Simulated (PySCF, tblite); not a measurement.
**C8H7NP2: geometry, infrared bands and NMR shifts**

What infrared bands and NMR shifts should C8H7NP2 (`C=Cc1pcc(C)pc1C#N`) show?

Programs: tblite 0.8.0 and PySCF 2.14.0, with density-fitted response routines of our own. Each step states its level of theory. These are calculated values for one molecule in the gas phase, unless marked as measured. Atoms count from 0, in the outputs and in this text.

## (1) The starting structure

18 atoms, charge 0, multiplicity 1; geometry from: force field or distance geometry start.

Bonds of the start (Å): C0–C1 1.31, C1–C2 1.48, C2–P3 1.76, P3–C4 1.74, C4–C5 1.39, C5–C6 1.50, C5–P7 1.74, P7–C8 1.75, C8–C9 1.45, C9–N10 1.17, C8–C2 1.39, C0–H11 1.11, C0–H12 1.05, C1–H13 1.10, C4–H14 1.09, C6–H15 1.12, C6–H16 1.13, C6–H17 1.10.

## (2) Relaxing the molecule with GFN2-xTB

What the job is given:

```
{"job": {"kind": "relax", "xc": "GFN2-xTB", "basis": "xTB"}, "charge": 0, "multiplicity": 1}
C     -3.068500     1.413800    -1.078400
C     -2.657900     0.404700    -0.354400
C     -1.230400     0.109200    -0.109100
P     -0.012700     1.150500    -0.831700
C      1.688200     0.878500    -0.595500
C      2.049100    -0.216900     0.183200
C      3.515100    -0.445100     0.375700
P      0.881800    -1.275500     0.925700
C     -0.818900    -0.970900     0.666900
C     -1.829700    -1.824200     1.260600
N     -2.649900    -2.513400     1.723000
H     -4.174700     1.502300    -1.160300
H     -2.397500     2.085100    -1.529800
H     -3.370000    -0.281400     0.124000
H      2.435600     1.533100    -1.045600
H      3.653500    -1.473900     0.793600
H      3.874000     0.250900     1.184600
H      4.104300    -0.320500    -0.544100
```

On the command line:

```
OMP_NUM_THREADS=1 python probes_run.py task.json out
```

This one command runs all jobs of the session in turn.

What it wrote:

```text
step      E/eV     max force
  0    -775.43678    3.583
  1    -775.79525    5.415
  2    -775.87828    5.108
  3    -776.18476    1.455
  4    -776.30853    1.579
  5    -776.43021    2.412
  6    -776.51428    1.122
  7    -776.55970    0.553
  8    -776.60125    0.628
  9    -776.61847    0.424
 10    -776.62966    0.223
 11    -776.63539    0.219
 12    -776.64006    0.167
 13    -776.64345    0.129
 14    -776.64712    0.134
 15    -776.65096    0.174
 16    -776.65402    0.148
 17    -776.65551    0.083
 18    -776.65610    0.081
 19    -776.65656    0.079
 20    -776.65708    0.063
 21    -776.65753    0.059
 22    -776.65786    0.039
 23    -776.65814    0.047
 24    -776.65845    0.054
 25    -776.65878    0.045
 26    -776.65908    0.041
 27    -776.65931    0.040
 28    -776.65952    0.042
 29    -776.65974    0.046
 30    -776.65992    0.036
 31    -776.66003    0.026
 32    -776.66009    0.019
 33    -776.66015    0.024
 34    -776.66020    0.021
 35    -776.66024    0.015
 36    -776.66028    0.013
 37    -776.66031    0.016
 38    -776.66035    0.014
 39    -776.66038    0.014
 40    -776.66040    0.010
 41    -776.66041    0.011
 42    -776.66042    0.013
 43    -776.66044    0.012
 44    -776.66046    0.016
 45    -776.66048    0.015
 46    -776.66050    0.012
 47    -776.66051    0.012
 48    -776.66052    0.011
 49    -776.66054    0.010
 50    -776.66055    0.014
 51    -776.66057    0.016
 52    -776.66059    0.018
 53    -776.66062    0.020
 54    -776.66069    0.030
 55    -776.66080    0.042
 56    -776.66093    0.041
 57    -776.66106    0.030
 58    -776.66117    0.021
 59    -776.66124    0.023
 60    -776.66134    0.030
 61    -776.66144    0.027
 62    -776.66154    0.017
 63    -776.66160    0.026
 64    -776.66166    0.020
 65    -776.66170    0.017
 66    -776.66176    0.018
 67    -776.66182    0.021
 68    -776.66191    0.027
 69    -776.66202    0.026
 70    -776.66210    0.020
 71    -776.66208    0.044
 72    -776.66218    0.017
 73    -776.66221    0.015
 74    -776.66231    0.012
 75    -776.66235    0.015
 76    -776.66238    0.016
 77    -776.66241    0.014
 78    -776.66246    0.009
```

Along the way: (not every step is listed)

| step | energy from step 0 (eV) | largest force (eV/Å) |
| --- | --- | --- |
| 0 | 0.0000 | 3.5830 |
| 1 | -0.3585 | 5.4148 |
| 2 | -0.4415 | 5.1079 |
| 3 | -0.7480 | 1.4546 |
| 4 | -0.8718 | 1.5789 |
| 5 | -0.9934 | 2.4121 |
| 6 | -1.0775 | 1.1219 |
| 7 | -1.1229 | 0.5527 |
| 8 | -1.1645 | 0.6280 |
| 14 | -1.2103 | 0.1340 |
| 20 | -1.2203 | 0.0634 |
| 26 | -1.2223 | 0.0410 |
| 32 | -1.2233 | 0.0187 |
| 38 | -1.2236 | 0.0140 |
| 44 | -1.2237 | 0.0159 |
| 50 | -1.2238 | 0.0141 |
| 56 | -1.2242 | 0.0415 |
| 62 | -1.2248 | 0.0169 |
| 68 | -1.2251 | 0.0272 |
| 73 | -1.2254 | 0.0152 |
| 74 | -1.2255 | 0.0124 |
| 75 | -1.2256 | 0.0154 |
| 76 | -1.2256 | 0.0161 |
| 77 | -1.2256 | 0.0140 |
| 78 | -1.2257 | 0.0088 |

Distances of close pairs at the start and the end, largest changes first:

| bond | before (Å) | after (Å) | change (Å) |
| --- | --- | --- | --- |
| C0–H11 | 1.113 | 1.076 | -0.037 |
| C6–H16 | 1.126 | 1.090 | -0.036 |
| C8–C9 | 1.450 | 1.416 | -0.034 |
| C6–H15 | 1.119 | 1.089 | -0.030 |
| C0–H12 | 1.051 | 1.079 | +0.028 |
| C0–C1 | 1.308 | 1.329 | +0.021 |
| C1–C2 | 1.478 | 1.459 | -0.019 |
| C9–N10 | 1.167 | 1.148 | -0.019 |

The final coordinates are the input of the step that follows.

## (3) Harmonic vibrations with GFN2-xTB

What the job is given:

```
{"job": {"kind": "ir", "xc": "GFN2-xTB", "basis": "xTB"}, "charge": 0, "multiplicity": 1}
C     -3.106007     1.393303    -1.047396
C     -2.556705     0.414187    -0.336076
C     -1.121868     0.205622    -0.170814
P     -0.050804     1.374385    -0.930696
C      1.532875     0.812046    -0.506007
C      1.943596    -0.272658     0.233326
C      3.419334    -0.486323     0.429252
P      0.910032    -1.461998     0.989675
C     -0.701026    -0.897199     0.577123
C     -1.677573    -1.755111     1.137820
N     -2.430986    -2.476488     1.617697
H     -4.174109     1.492731    -1.131914
H     -2.509890     2.126234    -1.568414
H     -3.195112    -0.300144     0.168903
H      2.321926     1.445748    -0.905807
H      3.606235    -1.387528     1.011156
H      3.859548     0.361973     0.953269
H      3.921774    -0.582465    -0.532756
```

What it wrote:

```text
mode    cm-1     km/mol
  1     -21.8      0.15
  2      62.4      0.41
  3      67.2      2.25
  4      86.1      0.48
  5     139.7      5.74
  6     200.7      0.56
  7     207.3      2.68
  8     240.4      1.71
  9     286.8      0.33
 10     310.3      0.00
 11     344.1      0.63
 12     359.5      5.22
 13     444.2      2.58
 14     462.2      0.44
 15     506.5      3.14
 16     520.0      0.82
 17     549.5      1.56
 18     574.5      0.25
 19     674.5      2.23
 20     675.4      2.39
 21     820.7      3.43
 22     889.1     11.94
 23     898.7      9.97
 24     930.1      3.54
 25     964.6      3.62
 26    1000.8     18.31
 27    1014.5      5.49
 28    1027.2      2.45
 29    1080.3      6.30
 30    1134.3     35.44
 31    1200.0      1.94
 32    1288.2      7.42
 33    1302.3      3.19
 34    1339.2      0.62
 35    1392.1      3.67
 36    1400.0     10.70
 37    1459.4      2.56
 38    1471.3      5.98
 39    1477.3      5.03
 40    1649.2      1.03
 41    2344.2    233.49
 42    2985.3     10.04
 43    2999.2     16.52
 44    3011.4     22.49
 45    3020.8      7.83
 46    3058.7     11.15
 47    3087.3     17.97
 48    3132.8     31.67
```

The strongest bands and the atoms that carry them (share of the mass-weighted mode):

| cm⁻¹ | km/mol | atoms |
| --- | --- | --- |
| 889 | 11.9 | H11 52 %, C0 22 %, H12 14 % |
| 1001 | 18.3 | H13 57 %, H12 34 % |
| 1134 | 35.4 | C5 43 %, C6 17 %, H14 15 % |
| 2344 | 233.5 | C9 60 %, N10 40 % |
| 2999 | 16.5 | H16 61 %, H17 30 % |
| 3011 | 22.5 | H17 57 %, H16 28 % |
| 3087 | 18.0 | H12 80 %, H11 12 % |
| 3133 | 31.7 | H11 81 % |

## (4) Chemical shifts: PBE0/pcSseg-1

Settings changed since step 3:

```diff
@@ -1,2 +1,2 @@
-{"job": {"kind": "ir", "xc": "GFN2-xTB", "basis": "xTB"}, "charge": 0, "multiplicity": 1}
+{"job": {"kind": "nmr", "xc": "PBE0", "basis": "pcSseg-1"}, "charge": 0, "multiplicity": 1}
 C     -3.106007     1.393303    -1.047396
```

Level: GIAO PBE0/pcSseg-1 NMR shielding, non-relativistic, gas phase.

What it wrote:

```text
coarse grid: 17344 points
cycle   1  E = -1045.5577412000  dE =  1.809e+00  |g| = 5.042e-01  |ddm| = 4.635e+00
cycle   2  E = -1045.4035968094  dE =  1.541e-01  |g| = 9.702e-01  |ddm| = 1.427e+00
cycle   3  E = -1045.6136702343  dE = -2.101e-01  |g| = 1.889e-01  |ddm| = 1.015e+00
cycle   4  E = -1045.6217920661  dE = -8.122e-03  |g| = 5.773e-02  |ddm| = 2.487e-01
cycle   5  E = -1045.6225706961  dE = -7.786e-04  |g| = 2.610e-02  |ddm| = 1.020e-01
cycle   6  E = -1045.6227376299  dE = -1.669e-04  |g| = 7.487e-03  |ddm| = 3.126e-02
cycle   7  E = -1045.6227532154  dE = -1.559e-05  |g| = 2.273e-03  |ddm| = 1.114e-02
cycle   8  E = -1045.6227544285  dE = -1.213e-06  |g| = 7.899e-04  |ddm| = 3.234e-03
final grid: 162112 points
cycle   9  E = -1045.6899930877  dE = -3.218e-05  |g| = 8.926e-03  |ddm| = 3.887e-02
cycle  10  E = -1045.6899741080  dE =  1.898e-05  |g| = 1.219e-02  |ddm| = 2.305e-02
cycle  11  E = -1045.6900144168  dE = -4.031e-05  |g| = 1.507e-03  |ddm| = 1.533e-02
cycle  12  E = -1045.6900149794  dE = -5.626e-07  |g| = 3.466e-04  |ddm| = 2.093e-03
cycle  13  E = -1045.6900150086  dE = -2.919e-08  |g| = 1.463e-04  |ddm| = 4.944e-04
cycle  14  E = -1045.6900150126  dE = -4.048e-09  |g| = 7.231e-05  |ddm| = 1.644e-04
cycle  15  E = -1045.6900150137  dE = -1.042e-09  |g| = 2.333e-05  |ddm| = 8.140e-05
cycle  16  E = -1045.6900150138  dE = -1.401e-10  |g| = 5.462e-06  |ddm| = 2.892e-05
converged SCF energy = -1045.6900150138

GIAO shielding tensors (ppm)
atom      isotropic    diamagn.    paramagn.     s11        s22        s33       span
  0 C       60.050     255.073    -195.023    -50.847     62.032    168.966    219.813
  1 C       40.472     251.434    -210.962    -70.879     46.968    145.327    216.206
  2 C        7.818     261.835    -254.018   -140.532    -21.655    185.639    326.171
  3 P       69.241     970.166    -900.925   -287.120    -18.459    513.302    800.422
  4 C       18.211     261.909    -243.698   -144.018     31.727    166.923    310.941
  5 C        4.782     265.497    -260.715   -162.469     -6.785    183.600    346.069
  6 C      158.124     243.080     -84.955    139.784    148.858    185.731     45.947
  7 P       35.808     968.575    -932.767   -301.162    -60.061    468.648    769.809
  8 C       39.550     262.425    -222.875   -107.055     69.284    156.420    263.475
  9 C       63.270     259.181    -195.910    -57.730    -45.849    293.390    351.120
 10 N      -69.186     341.362    -410.548   -212.718   -183.299    188.459    401.177
 11 H       25.721      26.693      -0.971     23.673     24.383     29.108      5.435
 12 H       24.001      32.625      -8.623     21.002     22.655     28.347      7.344
 13 H       23.606      30.691      -7.085     20.118     20.967     29.732      9.614
 14 H       22.126      33.086     -10.960     18.682     19.314     28.383      9.701
 15 H       28.770      28.207       0.563     23.768     29.160     33.383      9.616
 16 H       28.761      26.846       1.915     24.548     27.217     34.518      9.971
 17 H       28.770      26.872       1.898     24.449     27.362     34.499     10.050
```

Wall time 1.7 min (1 thread of Arm Neoverse N1, shared host); peak memory 1.1 GiB.

The references, computed at this level on geometries of the same kind, shield at (ppm): 1H TMS 31.72, 13C TMS 186.9, 15N NH3 267.7, 31P H3PO4 318.4. Their shielding less the atom's gives the shift. The references are single molecules in the gas phase, so shifts against H2O, NH3 or PH3 are not on the usual liquid scales. Atoms listed in one row are averaged.

| atoms | environment | σ (ppm) | δ (ppm) | δ scaled to CDCl3 |
| --- | --- | --- | --- | --- |
| C5 | substituted aromatic carbon | 4.8 | 182.1 | 175.9 |
| C2 | substituted aromatic carbon | 7.8 | 179.1 | 172.9 |
| C4 | aromatic CH | 18.2 | 168.7 | 162.8 |
| C8 | substituted aromatic carbon | 39.5 | 147.4 | 141.9 |
| C1 | alkene CH | 40.5 | 146.5 | 141.0 |
| C0 | terminal =CH2 carbon | 60.1 | 126.9 | 121.9 |
| C9 | nitrile carbon | 63.3 | 123.7 | 118.8 |
| C6 | methyl carbon on an aromatic ring | 158.1 | 28.8 | 26.2 |
| H14 | hydrogen on an aromatic CH | 22.13 | 9.59 | 9.15 |
| H13 | hydrogen on an alkene CH | 23.61 | 8.11 | 7.75 |
| H12 | hydrogen on a terminal =CH2 carbon | 24.00 | 7.72 | 7.38 |
| H11 | hydrogen on a terminal =CH2 carbon | 25.72 | 6.00 | 5.76 |
| H15, H16, H17 | hydrogen on a methyl carbon on an aromatic ring | 28.77 | 2.95 | 2.89 |
| P7 | phosphorus bonded to 2 C, in a 6-membered ring | 35.8 | 282.6 | – |
| P3 | phosphorus bonded to 2 C, in a 6-membered ring | 69.2 | 249.1 | – |
| N10 | nitrile nitrogen | -69.2 | 336.9 | – |

The scaled column applies a straight-line fit of computed shieldings to shifts measured in CDCl3 (root-mean-square error 0.16 ppm for H, 1.9 ppm for C).

The run also stored atomic charges by several schemes (e):

| atoms | Mulliken | IAO | Hirshfeld | ESP fit |
| --- | --- | --- | --- | --- |
| C0 | -0.12 | -0.28 | -0.08 | -0.14 |
| C1 | -0.14 | -0.14 | -0.05 | -0.41 |
| C2 | -0.36 | -0.18 | -0.04 | 0.32 |
| P3 | 0.54 | 0.40 | 0.14 | -0.07 |
| C4 | -0.32 | -0.36 | -0.10 | -0.27 |
| C5 | -0.54 | -0.18 | -0.04 | 0.29 |
| C6 | -0.15 | -0.42 | -0.12 | -0.46 |
| P7 | 0.63 | 0.42 | 0.14 | -0.10 |
| C8 | -0.40 | -0.26 | -0.05 | -0.22 |
| C9 | 0.12 | 0.13 | 0.07 | 0.48 |
| N10 | -0.23 | -0.24 | -0.21 | -0.48 |

Mayer bond orders: C0–C1 1.93, C1–C2 1.11, C2–P3 1.24, P3–C4 1.37, C4–C5 1.43, C5–C6 1.06, C5–P7 1.28, P7–C8 1.25, C8–C9 1.06, C9–N10 2.97, C8–C2 1.36.

Ring of atoms C2, P3, C4, C5, P7, C8: NICS(0) -5.6, NICS(1) -8.8, NICS(1)zz -19.6 ppm.

## (5) Results

```
                                 quantity                                                      value
strongest single infrared mode (GFN2-xTB)                                      2344 cm⁻¹, 233 km/mol
             zero-point energy (GFN2-xTB)                                              77.3 kcal/mol
   13C shifts against TMS (PBE0/pcSseg-1)  182.1, 179.1, 168.7, 147.4, 146.5, 126.9, 123.7, 28.8 ppm
    1H shifts against TMS (PBE0/pcSseg-1)                           9.59, 8.11, 7.72, 6.00, 2.95 ppm
 31P shifts against H3PO4 (PBE0/pcSseg-1)                                           282.6, 249.1 ppm
   15N shifts against NH3 (PBE0/pcSseg-1)                                                  336.9 ppm
```

What this shows: Over 78 steps the energy fell by 1.226 eV; of the bonded pairs, C0–H11 (with another pair as far) changed most, 1.113 to 1.076 Å. The lowest mode is imaginary (22i cm⁻¹), so the xTB geometry is not a minimum. The strongest single mode, at 2344 cm⁻¹, moves mainly C9 and N10. Unscaled tight-binding wavenumbers are off by several per cent, some by more. Its intensities can rank the bands wrongly. NICS(1)zz of -20 ppm above the planar ring from C2 marks a diatropic (aromatic) ring current.
